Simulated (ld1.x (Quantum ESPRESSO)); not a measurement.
**Ag, PAW: a sweep of the radius of the local potential**

Aim: generate and test one potential in full, then change the radius of the local potential and see what happens to hardness, ghosts and transferability.

Method: ld1.x (Quantum ESPRESSO) 7.5, BP86, scalar-relativistic.

## (1) The atom and the settings

Typed settings, in words:

| Item | Value |
| --- | --- |
| element | silver (Ag, Z = 47) |
| type | PAW |
| frozen core | [Ar] 3d10 |
| valence charge | 19 |
| reference configuration | 4s2 4p6 4d8 5s0 5p0 (charge +3) |
| partial waves | 4s (bound): rcut 1.30, rcutus 1.80 bohr; 5s (bound, empty): rcut 1.30, rcutus 1.80 bohr; 4p (bound): rcut 1.30, rcutus 1.55 bohr; 5p (bound, empty): rcut 1.30, rcutus 1.55 bohr; 4d (bound): rcut 1.55, rcutus 1.90 bohr; 4d channel at -2.5 Ry: rcut 1.55, rcutus 1.90 bohr |
| local potential | all-electron potential smoothed inside 0.98 bohr (lloc = -1) |
| core correction | Bessel-smoothed model core inside 1.10 bohr |
| augmentation charge | BESSEL, radius 1.25 bohr |

An earlier all-electron run gives the scale for the radii.

All-electron outer shells of the reference configuration (BP86, scalar-relativistic, ld1.x):

| shell | level (eV) | outermost node (bohr) | outermost maximum (bohr) |
| --- | --- | --- | --- |
| 3d | -398.21 | – | 0.27 |
| 4s | -133.79 | 0.44 | 0.82 |
| 4p | -96.91 | 0.44 | 0.87 |
| 4d | -43.82 | 0.43 | 1.01 |
| 5s | -31.31 | 1.08 | 2.09 |
| 5p | -23.41 | 1.19 | 2.40 |
| 4f | -9.43 | – | 3.95 |

## (2) The first potential

Ag.in reads:

```
 &input
   title='Ag', zed=47., rel=1, dft='BP', iswitch=3,
   config='[Kr] 4d8 5s0 5p0',
   nld=3, rlderiv=2.05, eminld=-12.0, emaxld=5.0, deld=0.04
 /
 &inputp
   pseudotype=3, lpaw=.true., tm=.true., lloc=-1, rcloc=0.98,
   nlcc=.true., new_core_ps=.true., rcore=1.10,
   which_augfun='BESSEL', rmatch_augfun=1.25,
   file_pseudopw='Ag.UPF', file_wfcaegen='ae.wfc', file_wfcncgen='nc.wfc', file_beta='beta', file_chi='chi', file_wfcusgen='us.wfc'
 /
6
4S  1  0   2.00   0.00  1.30  1.80  0.0
5S  2  0   0.00   0.00  1.30  1.80  0.0
4P  2  1   6.00   0.00  1.30  1.55  0.0
5P  3  1   0.00   0.00  1.30  1.55  0.0
4D  3  2   8.00   0.00  1.55  1.90  0.0
4D  3  2   0.00  -2.50  1.55  1.90  0.0
 &test
   configts(1)='4s2 4p6 4d8 5s0 5p0'
 /
```

Launch:

```console
$ ld1.x < Ag.in > Ag.out
```

Output in Ag.out (without the banner and most projector matrices):

```text
     Program LD1 v.7.5
     --------------------------- All-electron run ----------------------------

     Ag
     scalar relativistic calculation

     atomic number is 47.00
     dft =BP   lsd =0 sic =0 latt =0  beta=0.20 tr2=1.0E-14
     Exchange-correlation= BP
                           (   1   1   1   1   0   0   0)
     mesh =1237 r(mesh) =  99.46963 a.u. xmin = -7.00 dx = 0.01250
     1 Ry =  13.60569312 eV, c = 137.03599908

     n l     nl                  e(Ry)          e(Ha)          e(eV)
     1 0     1S 1( 2.00)     -1865.0345      -932.5172    -25375.0869
     2 0     2S 1( 2.00)      -277.0904      -138.5452     -3770.0076
     2 1     2P 1( 6.00)      -248.8441      -124.4221     -3385.6966
     3 0     3S 1( 2.00)       -53.1719       -26.5860      -723.4411
     3 1     3P 1( 6.00)       -43.8954       -21.9477      -597.2280
     4 0     4S 1( 2.00)        -9.8336        -4.9168      -133.7926
     4 1     4P 1( 6.00)        -7.1227        -3.5614       -96.9097
     3 2     3D 1(10.00)       -29.2681       -14.6340      -398.2127
     4 2     4D 1( 8.00)        -3.2206        -1.6103       -43.8183
     5 0     5S 1( 0.00)        -2.3011        -1.1506       -31.3085
     5 1     5P 1( 0.00)        -1.7209        -0.8605       -23.4141

     final scf error:  9.7E-15 reached in  22 iterations

     Etot =  -10629.248391 Ry,   -5314.624195 Ha, -144618.291732 eV

     Ekin =   11043.089856 Ry,    5521.544928 Ha,  150248.891714 eV
     Encl =  -25565.989572 Ry,  -12782.994786 Ha, -347843.008497 eV
     Eh   =    4191.396457 Ry,    2095.698228 Ha,   57026.853945 eV
     Exc  =    -297.745132 Ry,    -148.872566 Ha,   -4051.028894 eV

     normalization and overlap integrals

     s(1S/1S) =  1.000000  <r> =   0.0311  <r2> =    0.0013  r(max) =   0.0202
     s(2S/2S) =  1.000000  <r> =   0.1349  <r2> =    0.0215  r(max) =   0.1136
     s(2P/2P) =  1.000000  <r> =   0.1177  <r2> =    0.0169  r(max) =   0.0907
     s(3S/3S) =  1.000000  <r> =   0.3685  <r2> =    0.1553  r(max) =   0.3328
     s(3P/3P) =  1.000000  <r> =   0.3676  <r2> =    0.1569  r(max) =   0.3246
     s(4S/4S) =  1.000000  <r> =   0.9054  <r2> =    0.9279  r(max) =   0.8186
     s(4P/4P) =  1.000000  <r> =   0.9865  <r2> =    1.1120  r(max) =   0.8714
     s(3D/3D) =  1.000000  <r> =   0.3457  <r2> =    0.1424  r(max) =   0.2725
     s(4D/4D) =  1.000000  <r> =   1.2477  <r2> =    1.8379  r(max) =   1.0124
     s(5S/5S) =  1.000000  <r> =   2.3093  <r2> =    5.9771  r(max) =   2.0904
     s(5P/5P) =  1.000000  <r> =   2.7081  <r2> =    8.2527  r(max) =   2.3985

     ------------------------ End of All-electron run ------------------------

     --------------------- Generating PAW atomic setup --------------------

      Generating local potential from pseudized AE potential:
      Matching radius rcloc =   0.9800

      Local pseudo, rcloc= 0.975 Estimated cut-off energy=    25.41 Ry

      Computing core charge for nlcc:

       r > 1.11 : true rho core
      Core charge pseudized with two Bessel functions
      Integrated core pseudo-charge :   0.85
      Wfc-us  4S rcutus= 1.822  Estimated cut-off energy=    17.58 Ry
      Wfc-us  5S rcutus= 1.822  Estimated cut-off energy=    36.17 Ry
      Wfc-us  4P rcutus= 1.568  Estimated cut-off energy=    34.81 Ry
      Wfc-us  5P rcutus= 1.568  Estimated cut-off energy=    64.98 Ry
      Wfc-us  4D rcutus= 1.915  Estimated cut-off energy=    32.60 Ry
      Wfc-us  4D rcutus= 1.915  Estimated cut-off energy=    43.07 Ry

     Required augmentation: BESSEL   radius:    1.250000
     Suggested rho cutoff for augmentation:  63.33 Ry

     Estimated PAW energy = -554.383567 Ryd

     The PAW screened D coefficients
     8.63908    17.60102     0.00000     0.00000     0.00000     0.00000
    17.60102    21.23937     0.00000     0.00000     0.00000     0.00000
     0.00000     0.00000     3.15452     5.20443     0.00000     0.00000
     0.00000     0.00000     5.20443     4.13492     0.00000     0.00000
     0.00000     0.00000     0.00000     0.00000    -1.23270    -0.56615
     0.00000     0.00000     0.00000     0.00000    -0.56615    -0.25281

     The PAW descreened D coefficients (US)
    13.31371     3.04619     0.00000     0.00000     0.00000     0.00000
     3.04619     1.43917     0.00000     0.00000     0.00000     0.00000
     0.00000     0.00000     6.62893    -0.81118     0.00000     0.00000
     0.00000     0.00000    -0.81118    -2.79410     0.00000     0.00000
     0.00000     0.00000     0.00000     0.00000    11.13835     6.30694
     0.00000     0.00000     0.00000     0.00000     6.30694     3.56139

     ------------------- End of pseudopotential generation -------------------

     [... the all-electron block is printed once more ...]


     Computing logarithmic derivative in   2.05160
     Computing logarithmic derivative in   2.05160
     Computing the partial wave expansion
     R is outside the sphere for l=    0 j= 0.00
     R is outside the sphere for l=    0 j= 0.00
     R is outside the sphere for l=    1 j= 0.00
     R is outside the sphere for l=    1 j= 0.00
     R is outside the sphere for l=    2 j= 0.00
     R is outside the sphere for l=    2 j= 0.00

     ---------------------- Testing the pseudopotential ----------------------

     Ag
     scalar relativistic calculation

     atomic number is 47.00   valence charge is 19.00
     dft = SLA  PZ   B88  P86   lsd =0 sic =0 latt =0  beta=0.20 tr2=1.0E-14
     mesh =1237 r(mesh) =  99.46963 xmin = -7.00 dx = 0.01250

     n l     nl             e AE (Ry)        e PS (Ry)    De AE-PS (Ry)
     1 0     4S   1( 2.00)       -9.83358       -9.83359        0.00001
     2 1     4P   1( 6.00)       -7.12273       -7.12274        0.00001
     3 2     4D   1( 8.00)       -3.22058       -3.22059        0.00000
     2 0     5S   1( 0.00)       -2.30113       -2.30114        0.00001
     3 1     5P   1( 0.00)       -1.72091       -1.72090       -0.00001

     eps = 5.1E-15  iter = 13

     Etot =  -10629.248391 Ry,   -5314.624195 Ha, -144618.291732 eV
     Etotps =  -554.383558 Ry,    -277.191779 Ha,   -7542.772563 eV

     Ekin =     387.869816 Ry,     193.934908 Ha,    5277.237684 eV
     Encl =    -854.148693 Ry,    -427.074347 Ha,  -11621.285000 eV
     Ehrt =     209.640332 Ry,     104.820166 Ha,    2852.302024 eV
     Ecxc =    -297.745013 Ry,    -148.872506 Ha,   -4051.027271 eV
     (Ecc =      -1.106954 Ry,      -0.553477 Ha,     -15.060873 eV)

     ---------------------- End of pseudopotential test ----------------------
```

Wall time 1.6 s (1 thread, shared host). This counts the later configuration tests of the new file too.

Partial waves on a coarse radial grid (AE all-electron, PS pseudo):

| r (bohr) | 4d AE | 4d PS | 4s AE | 4s PS |
| --- | --- | --- | --- | --- |
| 0.095 | -0.2170 | 0.0014 | 0.4444 | 0.2038 |
| 0.190 | -0.4764 | 0.0106 | -0.3108 | 0.3988 |
| 0.285 | -0.4242 | 0.0345 | -0.6844 | 0.5766 |
| 0.380 | -0.1656 | 0.0775 | -0.3492 | 0.7300 |
| 0.475 | 0.1513 | 0.1410 | 0.2273 | 0.8534 |
| 0.570 | 0.4402 | 0.2235 | 0.7320 | 0.9430 |
| 0.665 | 0.6659 | 0.3203 | 1.0583 | 0.9969 |
| 0.760 | 0.8221 | 0.4243 | 1.2091 | 1.0155 |
| 0.855 | 0.9153 | 0.5273 | 1.2255 | 1.0011 |
| 0.950 | 0.9578 | 0.6208 | 1.1558 | 0.9578 |
| 1.045 | 0.9625 | 0.6970 | 1.0392 | 0.8909 |
| 1.140 | 0.9408 | 0.7505 | 0.9040 | 0.8067 |
| 1.235 | 0.9014 | 0.7785 | 0.7676 | 0.7119 |
| 1.330 | 0.8511 | 0.7810 | 0.6401 | 0.6130 |
| 1.425 | 0.7946 | 0.7607 | 0.5265 | 0.5160 |
| 1.520 | 0.7354 | 0.7226 | 0.4283 | 0.4256 |
| 1.615 | 0.6757 | 0.6728 | 0.3454 | 0.3451 |
| 1.710 | 0.6173 | 0.6173 | 0.2765 | 0.2765 |
| 1.805 | 0.5612 | 0.5613 | 0.2200 | 0.2200 |
| 1.900 | 0.5080 | 0.5080 | 0.1742 | 0.1742 |
| 1.995 | 0.4581 | 0.4581 | 0.1373 | 0.1373 |
| 2.090 | 0.4118 | 0.4118 | 0.1077 | 0.1077 |
| 2.185 | 0.3690 | 0.3690 | 0.0843 | 0.0843 |
| 2.280 | 0.3298 | 0.3298 | 0.0658 | 0.0658 |
| 2.375 | 0.2941 | 0.2941 | 0.0512 | 0.0512 |
| 2.470 | 0.2616 | 0.2616 | 0.0397 | 0.0397 |

## (3) Transferability test

Ag.test.in reads:

```
 &input
   title='Ag', zed=47., rel=1, dft='BP', iswitch=2,
   config='[Kr] 4d8 5s0 5p0'
 /
 &test
   file_pseudo='Ag.UPF', nconf=8,
   configts(1)='4s2 4p6 4d8 5s0 5p0',
   configts(2)='4s2 4p6 4d10 5s1 5p0',
   configts(3)='4s2 4p6 4d10 5s0 5p0',
   configts(4)='4s2 4p6 4d9 5s0 5p0',
   configts(5)='4s2 4p6 4d10 5s0 5p1',
   configts(6)='4s2 4p6 4d10 5s0.5 5p0',
   configts(7)='4s2 4p6 4d9 5s1 5p1',
   configts(8)='4s2 4p6 4d9 5s1 5p0'
 /
```

Launch:

```console
$ ld1.x < Ag.test.in > Ag.test.out
```

Ag.test.out, the pseudopotential blocks, each with the warnings that came before it:

```text
     ---------------------- Testing the pseudopotential ----------------------

     Ag
     scalar relativistic calculation

     atomic number is 47.00   valence charge is 19.00
     dft =SLA  PZ   B88  P86   lsd =0 sic =0 latt =0  beta=0.20 tr2=1.0E-14
     mesh =1237 r(mesh) =  99.46963 xmin = -7.00 dx = 0.01250

     n l     nl             e AE (Ry)        e PS (Ry)    De AE-PS (Ry)
     1 0     4S   1( 2.00)       -9.83358       -9.83359        0.00001
     2 1     4P   1( 6.00)       -7.12273       -7.12274        0.00001
     3 2     4D   1( 8.00)       -3.22058       -3.22059        0.00000
     2 0     5S   1( 0.00)       -2.30113       -2.30114        0.00001
     3 1     5P   1( 0.00)       -1.72091       -1.72090       -0.00001

     eps = 9.9E-15  iter = 13

     Etot =  -10629.248391 Ry,   -5314.624195 Ha, -144618.291733 eV
     Etotps =  -554.383555 Ry,    -277.191778 Ha,   -7542.772527 eV

     Ekin =     387.869837 Ry,     193.934918 Ha,    5277.237974 eV
     Encl =    -854.148711 Ry,    -427.074355 Ha,  -11621.285242 eV
     Ehrt =     209.640332 Ry,     104.820166 Ha,    2852.302017 eV
     Ecxc =    -297.745013 Ry,    -148.872506 Ha,   -4051.027276 eV
     (Ecc =      -1.106954 Ry,      -0.553477 Ha,     -15.060873 eV)

     ---------------------- End of pseudopotential test ----------------------

     Warning: n=1, l=0 expected 0 nodes, found 2
     ---------------------- Testing the pseudopotential ----------------------

     Ag
     [...]
     n l     nl             e AE (Ry)        e PS (Ry)    De AE-PS (Ry)
     1 0     4S   1( 2.00)       -6.99836       -6.99625       -0.00212
     2 1     4P   1( 6.00)       -4.31492       -4.31374       -0.00118
     3 2     4D   1(10.00)       -0.55703       -0.55438       -0.00264
     2 0     5S   1( 1.00)       -0.33742       -0.33113       -0.00628  !
     3 1     5P   1( 0.00)       -0.05781       -0.05907        0.00126

     eps = 9.8E-15  iter = 35

     Etot =  -10634.128460 Ry,   -5317.064230 Ha, -144684.688460 eV
     Etotps =  -559.255436 Ry,    -279.627718 Ha,   -7609.057842 eV
     dEtot_ae =      -4.880069 Ry
     dEtot_ps =      -4.871881 Ry,   Delta E=      -0.008189 Ry

     [...]
     ---------------------- End of pseudopotential test ----------------------

     BEWARE! Errors in PS-KS equations
     Warning: n=2, l=0 expected 1 nodes, found 2
     Warning: n=2, l=1 expected 0 nodes, found 1
     Warning: n=3, l=1 expected 1 nodes, found 4
     ---------------------- Testing the pseudopotential ----------------------

     Ag
     [...]
     n l     nl             e AE (Ry)        e PS (Ry)    De AE-PS (Ry)
     1 0     4S   1( 2.00)       -7.60045       -8.29247        0.69202  !
     2 1     4P   1( 6.00)       -4.91959       -5.61094        0.69135  !
     3 2     4D   1(10.00)       -1.15782       -0.68158       -0.47624  !
     2 0     5S   1( 0.00)       -0.83316       -0.83316        0.00000
     3 1     5P   1( 0.00)       -0.45484       -0.45484        0.00000

     eps = 2.5E-15  iter = 25

     Etot =  -10633.547755 Ry,   -5316.773877 Ha, -144676.787557 eV
     Etotps =  -320.517568 Ry,    -160.258784 Ha,   -4360.863671 eV
     dEtot_ae =      -4.299364 Ry
     dEtot_ps =     233.865987 Ry,   Delta E=    -238.165351 Ry

     [...]
     ---------------------- End of pseudopotential test ----------------------
```

6 tests gave no usable energy difference (4s2 4p6 4d10 5s0 5p0; 4s2 4p6 4d9 5s0 5p0; 4s2 4p6 4d10 5s0 5p1; 4s2 4p6 4d10 5s0.5 5p0; others); the test run stopped with "negative rho".

Excitation and ionisation energies from 4s2 4p6 4d8 5s0 5p0, with the error of the potential. A star marks tests that logged a warning.

| valence configuration | charge | ΔE all-electron (eV) | error AE − PS (meV) |
| --- | --- | --- | --- |
| 4s2 4p6 4d10 5s1 5p0 * | 0 | -66.397 | -111 |

(Part 1 of 2 ends here.)
